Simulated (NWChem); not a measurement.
```
      SMILES  formula  geometry optimised at
-  ---------  -------  ---------------------
A  CC(F)(F)F   C2H3F3          PBE0/def2-SVP
B     C(CO)O   C2H6O2          PBE0/def2-SVP
C  C=C/C=C/C     C5H8          PBE0/def2-SVP
D   FC(Cl)Cl   CHCl2F          PBE0/def2-SVP
```

Question: Rank by dipole moment, lowest first, as NWChem gives it at B3LYP/6-31+G*. Flexible species stand in one conformer each, which need not be the lowest.

Answer: C (0.71 D), D (1.37 D), A (2.35 D), B (2.84 D)
